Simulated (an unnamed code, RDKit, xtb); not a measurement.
# Isomers of C4H6ClFO, a sample narrowed down, part 2 of 2

Which of a sample of isomers of C4H6ClFO is the most stable in the gas at 298.15 K, and what are its properties? The sample is small against all isomers, and the most stable one of this formula need not be in it.

xtb, the unnamed code and PySCF; isolated molecules. The steps go on from the part before.

### Step 8. Zero-point energy and free-energy terms

As xtb prints them, at 298.15 K, with its own treatment of low modes:

```csv
label,SMILES,spin,lowest mode (cm⁻¹),zero-point (kcal/mol),G − E (kcal/mol)
c101a,C[C@H](CF)C(=O)Cl,singlet,36,59.3,38.3
c736c,CC[C@H](F)C(=O)Cl,singlet,30,59.3,38.5
c146b,C[C@@H](C=O)[C@@H](F)Cl,singlet,60,58.4,37.4
```

### Step 9. Energies at the top level

Each finalist gets a single point at CCSD(T)/def2-SVP + MP2/def2-TZVPP - MP2/def2-SVP.

c101a, CCSD(T)/def2-SVP:

input.yaml reads:

```yaml
crystal:
  periodic: [false, false, false]
  atoms:
    - {symbol: C, position_ang: [-0.828200, 0.406236, 0.953384]}
    - {symbol: C, position_ang: [-0.153598, -0.114082, -0.325833]}
    - {symbol: C, position_ang: [-1.164194, -0.385781, -1.430153]}
    - {symbol: C, position_ang: [0.628341, -1.378049, -0.009253]}
    - {symbol: Cl, position_ang: [2.210954, -1.011244, 0.798448]}
    - {symbol: F, position_ang: [-0.508479, -0.706589, -2.598948]}
    - {symbol: O, position_ang: [0.284866, -2.496023, -0.191839]}
    - {symbol: H, position_ang: [-1.352831, 1.351341, 0.748242]}
    - {symbol: H, position_ang: [-1.560036, -0.322197, 1.336282]}
    - {symbol: H, position_ang: [-0.080739, 0.589278, 1.737308]}
    - {symbol: H, position_ang: [0.567020, 0.636698, -0.685308]}
    - {symbol: H, position_ang: [-1.825334, -1.223659, -1.153210]}
    - {symbol: H, position_ang: [-1.775916, 0.516313, -1.602698]}
basis:
  gaussian: {orbitals: def2-SVP}
total_charge: 0
correlation: {method: ccsd_t, frozen_orbitals: {C: 1, F: 1, Cl: 5, O: 1, H: 0}}
```

Launch:

```bash
$ dft run input.yaml --threads 4 --pin off --max-ram 7830MiB --events-out events.jsonl --progress --plain --runs-dir runs
```

The program printed, shortened:

```text
Warning: RAYON_NUM_THREADS=4 ignored (pool sized by the plan → 4); use --threads N
Functional definition: HF
  name "HF"
[...]
1312 factors; integrals over basis functions are off by at most 1.3e-3 eV
[...]
mean field -21452.53500424 eV, -788.3661203553 hartree, gradient 2.3e-6 eV, S^2 0.000000; 0 other end points of the search recorded, 0 dependent functions left out
11 core orbitals not correlated: weight in the atoms' cores, before any rotation towards them, 1.000 or more for the frozen orbitals, at most 0.000 for the correlated occupied ones
reference -21452.53500424 eV, -788.3661203553 hartree; 21, 21 occupied and 100, 100 virtual orbitals, 1312 factors
second order -28.62361288 eV of doubles, -0.00000000 eV of singles
cycle   1  -29.14554933 eV  change   -5.2e-1 eV  update   1.3e-1
[...]
cycle   9  -30.05691328 eV  change   -3.3e-5 eV  update   3.9e-5
perturbative correction -0.90198281 eV, -0.0331472568 hartree
Total energy: -21483.49390033 eV, -789.5038388020 hartree
```

Run time: 23 s. Hardware: 4 threads of Arm Neoverse V1, shared host; peak memory 0.98 GiB.

### Step 10. c101a at MP2/def2-TZVPP

input.yaml reads:

```yaml
crystal:
  periodic: [false, false, false]
  atoms:
    - symbol: C
      position_ang: [-0.828200, 0.406236, 0.953384]
    - symbol: C
      position_ang: [-0.153598, -0.114082, -0.325833]
    - symbol: C
      position_ang: [-1.164194, -0.385781, -1.430153]
    - symbol: C
      position_ang: [0.628341, -1.378049, -0.009253]
    - symbol: Cl
      position_ang: [2.210954, -1.011244, 0.798448]
    - symbol: F
      position_ang: [-0.508479, -0.706589, -2.598948]
    - symbol: O
      position_ang: [0.284866, -2.496023, -0.191839]
    - symbol: H
      position_ang: [-1.352831, 1.351341, 0.748242]
    - symbol: H
      position_ang: [-1.560036, -0.322197, 1.336282]
    - symbol: H
      position_ang: [-0.080739, 0.589278, 1.737308]
    - symbol: H
      position_ang: [0.567020, 0.636698, -0.685308]
    - symbol: H
      position_ang: [-1.825334, -1.223659, -1.153210]
    - symbol: H
      position_ang: [-1.775916, 0.516313, -1.602698]
basis:
  gaussian: {orbitals: def2-TZVPP}
correlation: {method: mp2, frozen_orbitals: {C: 1, F: 1, Cl: 5, O: 1, H: 0}}
```

Launch:

```bash
$ dft run input.yaml --threads 4 --pin off --max-ram 7830MiB --events-out events.jsonl --progress --plain --runs-dir runs
```

The program printed:

```text
Warning: RAYON_NUM_THREADS=4 ignored (pool sized by the plan → 4); use --threads N
[... 2 set-up lines as earlier in the session ...]
  exchange = exact_x
  correlation = 0
1899 factors; integrals over basis functions are off by at most 9.8e-4 eV
mean field evaluation 1: about -21462.2705 eV, gradient 4.6e1 eV
mean field evaluation 2: about -21462.6048 eV, gradient 4.6e1 eV
mean field evaluation 4: about -21467.2938 eV, gradient 6.2e0 eV
mean field evaluation 8: about -21467.4251 eV, gradient 6.2e-1 eV
mean field evaluation 16: about -21467.4287 eV, gradient 1.7e-6 eV
mean field -21467.42872930 eV, -788.9134546559 hartree, gradient 1.7e-6 eV, S^2 0.000000; 0 other end points of the search recorded, 0 dependent functions left out
11 core orbitals not correlated: weight in the atoms' cores, before any rotation towards them, 1.000 or more for the frozen orbitals, at most 0.000 for the correlated occupied ones
reference -21467.42872930 eV, -788.9134546559 hartree; 21, 21 occupied and 280, 280 virtual orbitals, 1899 factors
second order -36.41528883 eV of doubles, -0.00000000 eV of singles
Total energy: -21503.84401813 eV, -790.2516918374 hartree
```

Wall time 7.5 s (4 threads of Arm Neoverse V1, shared host); peak memory 1 GiB.

### Step 11. c736c at CCSD(T)/def2-SVP

input.yaml reads:

```yaml
crystal:
  periodic: [false, false, false]
  atoms:
    - {symbol: C, position_ang: [-1.799204, -2.963783, -1.366066]}
    - {symbol: C, position_ang: [-0.402742, -2.601355, -0.867052]}
    - {symbol: C, position_ang: [0.511711, -2.004116, -1.937662]}
    - {symbol: C, position_ang: [-0.029750, -0.660378, -2.417646]}
    - {symbol: Cl, position_ang: [0.543622, 0.720400, -1.428618]}
    - {symbol: F, position_ang: [1.781267, -1.869829, -1.434050]}
    - {symbol: O, position_ang: [-0.808088, -0.523357, -3.302233]}
    - {symbol: H, position_ang: [-2.388222, -3.416835, -0.555021]}
    - {symbol: H, position_ang: [-1.754034, -3.689507, -2.194018]}
    - {symbol: H, position_ang: [-2.349515, -2.082471, -1.728596]}
    - {symbol: H, position_ang: [0.121254, -3.495036, -0.490664]}
    - {symbol: H, position_ang: [-0.451397, -1.885706, -0.029900]}
    - {symbol: H, position_ang: [0.549383, -2.654518, -2.828670]}
basis:
  gaussian:
    orbitals: def2-SVP
correlation:
  method: ccsd_t
  frozen_orbitals: {C: 1, F: 1, Cl: 5, O: 1, H: 0}
```

Launch:

```bash
$ dft run input.yaml --threads 4 --pin off --max-ram 7830MiB --events-out events.jsonl --progress --plain --runs-dir runs
```

The program printed, shortened:

```text
Warning: RAYON_NUM_THREADS=4 ignored (pool sized by the plan → 4); use --threads N
[... 2 set-up lines as earlier in the session ...]
[...]
1314 factors; integrals over basis functions are off by at most 1.4e-3 eV
[...]
mean field -21452.43931995 eV, -788.3626040224 hartree, gradient 2.5e-6 eV, S^2 0.000000; 0 other end points of the search recorded, 0 dependent functions left out
11 core orbitals not correlated: weight in the atoms' cores, before any rotation towards them, 1.000 or more for the frozen orbitals, at most 0.000 for the correlated occupied ones
reference -21452.43931995 eV, -788.3626040224 hartree; 21, 21 occupied and 100, 100 virtual orbitals, 1314 factors
second order -28.62933871 eV of doubles, -0.00000000 eV of singles
cycle   1  -29.15964676 eV  change   -5.3e-1 eV  update   1.3e-1
[...]
cycle   9  -30.07122660 eV  change   -3.5e-5 eV  update   4.3e-5
perturbative correction -0.90449764 eV, -0.0332396753 hartree
Total energy: -21483.41504419 eV, -789.5009408921 hartree
```

Wall time 23 s (4 threads of Arm Neoverse V1, shared host); peak memory 0.98 GiB.

### Step 12. Putting it together

Energies in kcal/mol from c101a; G adds the thermal terms to the CCSD(T)/def2-SVP + MP2/def2-TZVPP - MP2/def2-SVP energy. The columns left of the relaxed level are at the tight-binding geometries.

```csv
label,SMILES,spin,GFN2-xTB,HF/STO-3G,r2SCAN-D4/def2-SVP,B3LYP-D3(BJ)/def2-SVP,HF/def2-SVP,MP2/def2-SVP,CCSD(T)/def2-SVP + MP2/def2-TZVPP - MP2/def2-SVP,G,share at equilibrium,T1
c101a,C[C@H](CF)C(=O)Cl,singlet,0.0,0.0,0.0,0.0,0.0,0.0,0.0,0.0,98.1 %,0.013
c736c,CC[C@H](F)C(=O)Cl,singlet,3.4,0.4,0.4,1.1,2.2,2.1,2.2,2.3,1.9 %,0.013
c146b,C[C@@H](C=O)[C@@H](F)Cl,singlet,15.9,8.3,11.2,10.7,8.0,10.8,10.0,9.1,< 0.1 %,0.012
```

Lowest found: c101a, `C[C@H](CF)C(=O)Cl`, a singlet. Bond lengths: C1–C2 1.537 Å, C2–C3 1.521 Å, C2–C4 1.520 Å, C4–Cl5 1.814 Å, C3–F6 1.378 Å, C4–O7 1.184 Å, C1–H8 1.100 Å, C1–H9 1.101 Å, C1–H10 1.099 Å, C2–H11 1.101 Å, C3–H12 1.103 Å, C3–H13 1.104 Å. Some angles: C1–C2–C3 111.9°, C1–C2–C4 109.5°, C3–C2–C4 110.1°, C2–C3–F6 109.9°, C2–C4–Cl5 111.9°, C2–C4–O7 127.2°, Cl5–C4–O7 120.8°, C1–C2–H11 109.2°, C3–C2–H11 108.6°, C4–C2–H11 107.4°.

```xyz
13

C    -0.8282    0.4062    0.9534
C    -0.1536   -0.1141   -0.3258
C    -1.1642   -0.3858   -1.4302
C     0.6283   -1.3780   -0.0093
Cl    2.2110   -1.0112    0.7984
F    -0.5085   -0.7066   -2.5989
O     0.2849   -2.4960   -0.1918
H    -1.3528    1.3513    0.7482
H    -1.5600   -0.3222    1.3363
H    -0.0807    0.5893    1.7373
H     0.5670    0.6367   -0.6853
H    -1.8253   -1.2237   -1.1532
H    -1.7759    0.5163   -1.6027
```

### Step 13. What came out

This closing draws on all 2 parts.

| quantity | value |
| --- | --- |
| lowest structure found | C[C@H](CF)C(=O)Cl, singlet |
| next finalist | CC[C@H](F)C(=O)Cl, singlet, 2.3 kcal/mol higher in G |
| share at equilibrium, among the finalists | 98.1 % |
| funnel | 45 starts, 43 minima at GFN2-xTB, 18 screening runs, 3 relaxed, 3 ranked |

The lowest structure found is `C[C@H](CF)C(=O)Cl`. The margin, 2.3 kcal/mol, is modest. GFN2-xTB, r2SCAN-D4/def2-SVP, B3LYP-D3(BJ)/def2-SVP, HF/def2-SVP and MP2/def2-SVP already put its bonding pattern lowest among the structures in one piece; HF/STO-3G favours the singlet F[C@@H]1C[C@H](CCl)O1 (c777a, not a finalist). 27 minima inside the window were never screened. Lowest found is not proven lowest: the search is finite, and each finalist counts with one conformer. Only 14 drawn patterns were tried, so whole families of isomers are missing, and the result ranks this sample alone. The lowest isomer need not be the one that is made and kept in a bottle, which depends on barriers.
